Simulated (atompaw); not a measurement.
# A PAW (atompaw) potential for Mg, from input to tests

Task: generate the file, and judge it by its logarithmic derivatives, its ghosts and its cutoff.

Program: atompaw 4.2.0.5. Reference atom: PBE, scalar-relativistic, spherical and spin-unpolarised. All values are calculated.

### Step 1. Settings

The settings as typed:

- element: magnesium (Mg, Z = 12)
- type: PAW
- frozen core: [He]
- valence charge: 10
- reference configuration: 2s2 2p6 3s1.75 3p0.25
- partial waves: 2s (bound): rc 0.90 bohr; 3s (bound): rc 1.45 bohr; 2p (bound): rc 0.85 bohr; 3p (bound): rc 1.40 bohr; 3d channel at -0.2 Ry: rc 1.45 bohr
- local potential: troulliermartins scheme with l = 3 at 0 Ry, radius 1.00 bohr
- core correction: smooth core density matched at 0.80 bohr
- augmentation charge: besselshape compensation charge, radius 1.20 bohr; PAW radius 1.45 bohr; waves and projectors: custom polynom2 7 10 vanderbiltortho

The nodes and maxima of the atom's own shells, from an earlier all-electron run, set the scale for the radii.

All-electron outer shells of the reference configuration (PBE, scalar-relativistic, ld1.x):

| shell | level (eV) | outermost node (bohr) | outermost maximum (bohr) |
| --- | --- | --- | --- |
| 1s | -1260.21 | – | 0.09 |
| 2s | -80.39 | 0.18 | 0.54 |
| 2p | -47.16 | – | 0.48 |
| 3s | -4.97 | 0.90 | 2.53 |
| 3p | -1.54 | 0.96 | 3.46 |

### Step 2. Generating the potential

File Mg.input:

```
Mg 12
GGA-PBE scalarrelativistic loggrid 1500 logderivrange -8 5 326
3 3 0 0 0 0
3 0 1.75
3 1 0.25
0 0 0
c
v
v
v
v
2
1.45 1.20 1.00 0.80
n
n
y
-0.2
n
custom polynom2 7 10 vanderbiltortho besselshape
3 0 troulliermartins
0.90
1.45
0.85
1.40
1.45
PWSCFOUT
UPFDX 0.0125d0 UPFXMIN -7.d0 UPFZMESH 12.d0
END
```

Run with:

```console
$ atompaw < Mg.input > Mg.log
```

What the program wrote to the file Mg (summary file):

```text
 Completed calculations for Mg (AE)

 Exchange-correlation type: GGA, Perdew-Burke-Ernzerhof

 Radial integration grid is logarithmic 
 r0 =   6.5145318E-04 h =   7.8174382E-03   n =      1500 rmax =   8.0000000E+01

 Scalar relativistic calculation

 AEatom converged in  31 iterations
   nz     =  12.00
   delta  =       4.717599176693E-17

 All Electron Orbital energies:         
  n  l      occupancy      energy
  1  0      2.0000000E+00 -9.2623684E+01
  2  0      2.0000000E+00 -5.9087674E+00
  3  0      1.7500000E+00 -3.6549536E-01
  2  1      6.0000000E+00 -3.4660747E+00
  3  1      2.5000000E-01 -1.1311406E-01

 Total energy
   Total                    :     -400.49713430482751

 ---
 Completed calculations for Mg (SC)

 Exchange-correlation type: GGA, Perdew-Burke-Ernzerhof

 Radial integration grid is logarithmic 
 r0 =   6.5145318E-04 h =   7.8174382E-03   n =      1500 rmax =   8.0000000E+01

 Scalar relativistic calculation

 SCatom converged in   1 iterations
   nz     =  12.00
   delta  =       1.326590542006E-17

 Valence Electron Orbital energies:         
  n  l      occupancy      energy
   2  0      2.0000000E+00 -5.9087674E+00
   3  0      1.7500000E+00 -3.6549536E-01
   2  1      6.0000000E+00 -3.4660747E+00
   3  1      2.5000000E-01 -1.1311406E-01

 Total energy
   Total                    :     -400.49713430535013
   Valence                  :     -141.22671095762087

 PAW parameters: 
       lmax =            2
         rc =    1.4495304516751477     
        irc =          987
   rc_shape =    1.2014490961176927     
    rc_vloc =    1.0036270802476761     
    rc_core =   0.79991454784058957     
   Vloc: Norm-conserving Troullier-Martins with l= 3;e=   0.0000E+00
   Projector type: improved polynomial pseudization + Vanderbilt ortho.
   Bessel compensation charge shape zeroed at   1.2014E+00

 Number of basis functions     5
 No.   n  nodes  l      Energy         Cp coeff         Occ
  1    2    1    0   -0.5908767E+01  0.4149186E+00  0.2000000E+01
  2    3    2    0   -0.3654954E+00  0.9021265E+01  0.1750000E+01
  3    2    0    1   -0.3466075E+01 -0.2082514E+00  0.6000000E+01
  4    3    1    1   -0.1131141E+00  0.5911416E+02  0.2500000E+00
  5  999    0    2   -0.2000000E+00 -0.4479608E+02  0.0000000E+00

 Eigenvalues of overlap operator (in the basis of projectors):
    1        1.19791296E+00
    2        1.59490656E+00
    3        2.57005624E+03
    4        8.60942374E+03
    5        6.77592163E+06

 Orbital leakage outside PAW augmentation regions
   orb  is_core?  %out_of_sphere
   1 0    T           0.00
   2 0    F           2.46
   3 0    F          94.92
   2 1    F           4.12
   3 1    F          98.20

 Summary of PAW energies
   Total valence energy     :   -141.23975174285397
   Smooth energy            :     51.21415460417199
   One center               :   -192.45390634702596
   Smooth kinetic           :     50.33271979057815
   Vloc energy              :     -6.91794247422249
   Smooth exch-corr         :     -7.30168576488730
   One-center xc            :    -25.34292180638685
```

Run time: 1.5 s. Hardware: 1 thread of Intel Xeon 6975P-C, shared host.

Partial waves on a coarse radial grid (AE all-electron, PS pseudo):

| r (bohr) | 2s AE | 2s PS | 3s AE | 3s PS |
| --- | --- | --- | --- | --- |
| 0.056 | -0.5512 | 0.1623 | 0.1227 | -0.0171 |
| 0.112 | -0.4287 | 0.3159 | 0.0935 | -0.0335 |
| 0.167 | -0.0851 | 0.4532 | 0.0144 | -0.0482 |
| 0.223 | 0.2964 | 0.5794 | -0.0722 | -0.0612 |
| 0.279 | 0.6285 | 0.6949 | -0.1454 | -0.0717 |
| 0.335 | 0.8848 | 0.8023 | -0.1986 | -0.0791 |
| 0.390 | 1.0608 | 0.8980 | -0.2305 | -0.0830 |
| 0.446 | 1.1717 | 0.9782 | -0.2442 | -0.0833 |
| 0.502 | 1.2262 | 1.0325 | -0.2419 | -0.0798 |
| 0.558 | 1.2374 | 1.0568 | -0.2269 | -0.0722 |
| 0.613 | 1.2170 | 1.0571 | -0.2025 | -0.0609 |
| 0.669 | 1.1737 | 1.0462 | -0.1704 | -0.0456 |
| 0.725 | 1.1151 | 1.0333 | -0.1332 | -0.0266 |
| 0.781 | 1.0471 | 1.0132 | -0.0925 | -0.0041 |
| 0.837 | 0.9740 | 0.9690 | -0.0497 | 0.0214 |
| 0.892 | 0.9004 | 0.9004 | -0.0067 | 0.0491 |
| 0.948 | 0.8260 | 0.8260 | 0.0372 | 0.0793 |
| 1.004 | 0.7537 | 0.7537 | 0.0805 | 0.1112 |
| 1.060 | 0.6847 | 0.6847 | 0.1228 | 0.1440 |
| 1.115 | 0.6208 | 0.6208 | 0.1630 | 0.1768 |
| 1.171 | 0.5600 | 0.5600 | 0.2022 | 0.2104 |
| 1.227 | 0.5037 | 0.5037 | 0.2396 | 0.2437 |
| 1.283 | 0.4520 | 0.4520 | 0.2750 | 0.2766 |
| 1.338 | 0.4055 | 0.4055 | 0.3077 | 0.3081 |
| 1.394 | 0.3623 | 0.3623 | 0.3389 | 0.3390 |
| 1.450 | 0.3233 | 0.3233 | 0.3680 | 0.3680 |

### Step 3. Scattering by logarithmic derivatives

Taken from the files of the generation run. The phase is arctan(r·u′/u) with u = r·R, unwrapped, with energies in Ry. A pole is an energy at which the radial function vanishes at the test radius. The pseudo phase is shifted by a multiple of π to meet the all-electron one at the reference energy. Levels narrower than the energy grid can be missing from the poles. The last column is the largest difference on the grid between −1 and +1 Ry.

```tsv
channel	radius (bohr)	reference (Ry)	poles AE	poles PS	window around the reference with phases within 0.05 rad (Ry)	largest difference near zero (rad)
s	1.45	-0.37	-5.43	-5.44	below 1.9	0.006
p	1.45	-0.11	-2.94	-2.95, 4.71	below 1.9	0.004
d	1.45	-0.20	none	0.14	below 0.1	3.139
```

Phases (rad) along the scan:

| E (Ry) | d AE | d PS | p AE | p PS |
| --- | --- | --- | --- | --- |
| -8.00 | 1.344 | 1.352 | 1.295 | 1.289 |
| -7.52 | 1.338 | 1.346 | 1.282 | 1.275 |
| -7.04 | 1.332 | 1.339 | 1.266 | 1.259 |
| -6.56 | 1.325 | 1.332 | 1.246 | 1.239 |
| -6.08 | 1.317 | 1.324 | 1.219 | 1.212 |
| -5.60 | 1.309 | 1.315 | 1.182 | 1.175 |
| -5.12 | 1.300 | 1.306 | 1.124 | 1.116 |
| -4.64 | 1.289 | 1.295 | 1.012 | 1.003 |
| -4.16 | 1.278 | 1.283 | 0.695 | 0.683 |
| -3.68 | 1.266 | 1.270 | -0.647 | -0.650 |
| -3.20 | 1.251 | 1.255 | -1.442 | -1.443 |
| -2.72 | 1.235 | 1.238 | -1.639 | -1.641 |
| -2.24 | 1.216 | 1.218 | -1.729 | -1.731 |
| -1.76 | 1.194 | 1.196 | -1.787 | -1.789 |
| -1.28 | 1.168 | 1.169 | -1.834 | -1.835 |
| -0.80 | 1.137 | 1.137 | -1.876 | -1.877 |
| -0.32 | 1.098 | 1.098 | -1.919 | -1.919 |
| 0.16 | 1.050 | -2.065 | -1.967 | -1.967 |
| 0.64 | 0.987 | -2.150 | -2.021 | -2.023 |
| 1.12 | 0.903 | -2.227 | -2.088 | -2.096 |
| 1.60 | 0.787 | -2.327 | -2.174 | -2.199 |
| 2.08 | 0.621 | -2.462 | -2.289 | -2.360 |
| 2.56 | 0.378 | -2.644 | -2.450 | -2.648 |
| 3.04 | 0.044 | -2.884 | -2.677 | -3.197 |
| 3.52 | -0.340 | -3.174 | -2.987 | -3.906 |
| 4.00 | -0.680 | -3.474 | -3.350 | -4.369 |
| 4.48 | -0.929 | -3.737 | -3.688 | -4.625 |
| 4.96 | -1.101 | -3.943 | -3.947 | -4.792 |

### Step 4. Plane-wave convergence, by spherical Bessel functions

A separate test, outside the generator: the pseudo-atom's Hamiltonian at the reference potential is diagonalised in spherical Bessel functions j_l(qr) that vanish at 20 bohr, with q² up to the cutoff.

Even at 400 Ry an occupied level stays 1172 mRy from its reference, so no cutoffs are read. The ghost test is not conclusive.

### Step 5. Outcome

```
                                                quantity                             value
                                                 cutoffs                    not determined
                                            bound ghosts                    not determined
largest phase difference near zero energy, channels read                         3.139 rad
         lowest eigenvalue of the overlap (Bessel basis)                         0.649 (s)
        share of valence orbitals outside the PAW sphere  2s 2 %, 3s 95 %, 2p 4 %, 3p 98 %
                                                UPF file                           written
```

Even at 400 Ry an occupied level stays 1172 mRy from its reference, so no cutoffs are read. Ghosts could not be judged. Of the channels read, d scatters worst near zero energy, by up to 3.14 rad. A step near π is an extra or missing state, not a misfit of shape. The pseudo curves have a pole with no partner nearby in the atom's: d at 0.14 Ry. At positive energy that is a spurious or a displaced resonance.
